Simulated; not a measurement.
# BP: properties of a relaxed candidate, part 2 of 4

The task, for BP: repeat the electronic structure at other levels of theory.

DFT PBE, scalar-relativistic, plane waves, PAW. Earlier steps stand in the parts before.

**6. Eigenvalues a small step from each edge (r2SCAN)**

The input, input.yaml:

```yaml
crystal:
  lattice:
    - [3.199360737, 0.0, 0.0]
    - [-1.5996803685, 2.7707276741, 0.0]
    - [0.0, 0.0, 5.3055685878]
  atoms:
    - { symbol: B, position: [0.3333333333, 0.6666666667, 0.937096422] }
    - { symbol: B, position: [0.6666666667, 0.3333333333, 0.437096422] }
    - { symbol: P, position: [0.3333333333, 0.6666666667, 0.5629086908] }
    - { symbol: P, position: [0.6666666667, 0.3333333333, 0.0629086908] }
basis:
  ecutwfc: 500
kpoints:
  mp_grid: { grid: [12, 12, 6] }
hamiltonian:
  xc: r2scan
scf:
  occupations: { method: gaussian, width: 0.02 }
output:
  forces: false
  stress: false
  eigenvalues: true
  eigenstates:
    kpoints:
      - [0.0, 0.0, 0.0]
      - [0.010183882, -0.005091941, 0.0]
      - [-0.010183882, 0.005091941, 0.0]
      - [0.0, 0.0088195, 0.0]
      - [0.0, -0.0088195, 0.0]
      - [0.0, 0.0, 0.016888149]
      - [0.0, 0.0, -0.016888149]
      - [0.007201092, 0.002635782, 0.0]
      - [-0.007201092, -0.002635782, 0.0]
      - [0.007201092, -0.003600546, 0.011941725]
      - [-0.007201092, 0.003600546, -0.011941725]
      - [0.0, 0.006236328, 0.011941725]
      - [0.0, -0.006236328, -0.011941725]
      - [0.005879667, 0.002152107, 0.009750378]
      - [-0.005879667, -0.002152107, -0.009750378]
      - [0.333333, 0.333333, 0.0]
      - [0.343516882, 0.328241059, 0.0]
      - [0.323149118, 0.338424941, 0.0]
      - [0.333333, 0.3421525, 0.0]
      - [0.333333, 0.3245135, 0.0]
      - [0.333333, 0.333333, 0.016888149]
      - [0.333333, 0.333333, -0.016888149]
      - [0.340534092, 0.335968782, 0.0]
      - [0.326131908, 0.330697218, 0.0]
      - [0.340534092, 0.329732454, 0.011941725]
      - [0.326131908, 0.336933546, -0.011941725]
      - [0.333333, 0.339569328, 0.011941725]
      - [0.333333, 0.327096672, -0.011941725]
      - [0.339212667, 0.335485107, 0.009750378]
      - [0.327453333, 0.331180893, -0.009750378]
    e_range: [-2.72616, 2.72616]
checkpoint:
  read: start.run
  write: ck
  compress: false
  write_wavefunctions: false
  write_every: 100000
```

On the command line:

```bash
$ dft run input.yaml --threads 1 --pin off --max-ram 2560MiB --backend cpu --events-out ev --progress --plain --runs-dir out
```

Output:

```text
Warning: RAYON_NUM_THREADS=1 ignored (pool sized by the plan → 1); use --threads N
Engine: dft, x86_64-unknown-linux-gnu
Pseudopotentials: kind: paw
Pseudopotential: B, paw, valence charge 3, recommended cutoff 500 eV (meta_gga), B.paw
Pseudopotential: P, paw, valence charge 5, recommended cutoff 500 eV (meta_gga), P.paw
Functional definition: r2SCAN
  parameter k0 = 0.174
  parameter k1 = 0.065
  parameter a1 = 4.9479
  exchange = r2scan_x(k0 = k0, k1 = k1, a1 = a1)
  correlation = r2scan_c
Crystal: 4 atoms, lattice volume = 47.032 Å³
Basis set: ecut = 500 eV, 1189 PW (Γ), exchange–correlation on 96×96×160 points (64 copies of the dense FFT grid, shifted against one another)
Bands: 12, of which v1, the nominal top of the filled ones, is band 8 counted from 1 (7 counted from 0)
Symmetry: 12 space group operations
Space group: P63mc (ITA 186), of the structure as read, at distance tolerance 3.6e-5 Å
k-points: 76 of 864 (time reversal used)
Non-local potential: B, projectors of the file, l = 0: 2, l = 1: 2, l = 2: 1
Non-local potential: P, projectors of the file, l = 0: 2, l = 1: 2, l = 2: 2
PAW form: soft (Blöchl's): semilocal exchange-correlation on the pseudo side does not see the compensation charge
PAW frozen core: B, regenerated for the run's functional (the file was generated under x = pbe(κ = 0.804, μ = 0.2195149727645171), c = pbe(β = 0.06672455060314922))
PAW frozen core: P, regenerated for the run's functional (the file was generated under x = pbe(κ = 0.804, μ = 0.2195149727645171), c = pbe(β = 0.06672455060314922))
PAW one-centre angular grid: B, 302 points (default); XC on 160 Gauss nodes
PAW one-centre angular grid: P, 302 points (default); XC on 160 Gauss nodes
Initial density: read from a saved state, or passed on in memory by an earlier SCF of this step, an earlier step, the calling program or the single point that the run made first
Stability of the state it starts from, as read at its close in the unpolarized treatment: not read negative (Ritz values of 1 − χ₀K, real part plus size of imaginary part, from 0.80 to 1.5, by its mixing steps under the symmetry group of the SCF that read it)
Initial wavefunctions: pseudopotential atomic-orbital guess
Functional: x = r2scan, c = r2scan; τ floored in thin density (d = 2e-4 eV/Å³)
iter 1 solved again at ethr=4.60e-7 eV; its pass at ethr=3.10e-3 eV (dr2=7.36e-5 eV) is discarded
SCF iter   1: F=—  HF=-1833.318459 eV  |F-HF|=—  |Δ(HF+E_count)|=         —  Δρ=1.09e-5  dr2=2.65e-8  dr2_τ=1.12e-9  ethr=4.60e-7  ⟨swp⟩=3.2  Hψ=9654  notcnv=0
eigensolver tolerance schedule: the retry pair's looser diagonalisation over-reported the residual by 2773.49 of it (diagonalisation noise at 0.70 of the residual, at the tolerance the schedule requests for it); recorded, not acted on — ethr = c·dr2/N_el stays at c = 1.0e-1
preconditioner: auto → none  [insulator: Δε(μ)=1.226 eV  Ē_g=11.348 eV  σ=0.020 eV  W_gap=1.00  n_scr=8 (ndim 8)  ℏωp=21.7 eV  f_vac=0.000  D(μ)=0.00/eV (n_scr^D=0)  ε∞_Penn≈4.6]
SCF iter   2: F=-1833.318460 eV  HF=-1833.318459 eV  |F-HF|=4.59e-9  |Δ(HF+E_count)|=   4.94e-9  Δρ=5.35e-6  dr2=5.48e-9  dr2_τ=2.17e-10  ethr=1.66e-10  ⟨swp⟩=5.9  Hψ=3935  notcnv=0
SCF 1 converged in 2 iterations: F = -1833.318460 eV  dr2 = 5.48e-9
NSCF: frozen V_eff on 30 k-points
SCF converged after 2 iterations
Free energy (F): -1833.318460 eV
Harris-Foulkes:  -1833.318459 eV  (|F-HF|=4.59e-9)
Internal energy: -1833.318460 eV  (E = F + TS)
E sigma→0 (E₀):  -1833.318460 eV
Fermi energy:    10.079450 eV
--- Per-component energies (eV) ---
  E_band       = 37.189950
  E_kinetic    = 242.247027
  E_local      = -135.850806  (includes V_loc(G=0)·N_el)
  E_nonlocal   = 88.205514
  E_hartree    = 34.924963
  E_xc         = -181.944058
  E_vxc        = -215.909560  (∫ρ·V_xc dr)
  E_paw        = -1311.621006  (= ΣΔE_a)
  E_vpaw       = -21.208118  (= ΣTr[D̂ρ^β])
  E_aug_tail   = -0.000002  (compensation charges beyond the density's cutoff)
  E_vtau       = 9.855966  (kinetic-family band-sum trace: ∫τ·v_τ [+ j·A + Jᵃ·Aᵃ] dr)
  E_ewald      = -569.061523
  E_core_change = -0.218568  (= ΣΔE_core)
  E_smearing   = -0.000000  (= −TS)
  E_closure    = -0.000000  (closes the sum)
  Σ components = -1833.318460   (vs F -1833.318460, Δ=0.00e0)
--- Band table (eV; the first three rows and the last of 76) ---
  k-point 0: bands = ["-7.0857", "-3.7160", "-0.3327", "7.2224", "7.2224", "9.0077", "9.4664", "9.4664", "12.3616", "12.3616", "12.8537", "12.9326"]
  k-point 1: bands = ["-6.9573", "-4.2227", "0.4099", "7.3257", "7.3257", "8.0069", "9.2187", "9.2187", "12.5956", "12.5956", "13.0018", "13.2791"]
  k-point 2: bands = ["-6.5757", "-5.1284", "2.0137", "6.0523", "7.6272", "7.6272", "8.6745", "8.6745", "13.1475", "13.1475", "13.1931", "13.5742"]
  k-point 75: bands = ["-2.2174", "-2.2174", "0.2421", "0.2421", "2.7416", "2.7416", "6.4504", "6.4504", "12.8619", "12.8619", "14.6927", "14.6927"]
```

It took 4.9 s on 1 thread of Intel Xeon 6975P-C (Granite Rapids), shared host; peak memory 0.47 GiB.

The search puts the valence top at k = (0.000, 0.000, 0.000) and the conduction bottom at (0.333, 0.333, 0.000), 1.23 eV apart.

Effective masses from the curvature, by central differences over 0.02 1/Å, in electron masses along Cartesian directions (n/a: flat, of the wrong sign, or not an extremum):

| carrier | band | x | y | z | [110] | [101] | [011] | [111] |
| --- | --- | --- | --- | --- | --- | --- | --- | --- |
| hole | 8 | 0.55 | 0.55 | 0.54 | 0.55 | 0.54 | 0.54 | 0.54 |
| hole | 7 | 0.19 | 0.19 | 0.54 | 0.19 | 0.28 | 0.28 | 0.25 |
| electron | 9 | 0.42 | 0.42 | 0.24 | 0.42 | 0.31 | 0.31 | 0.34 |

[end of part 2 of 4]
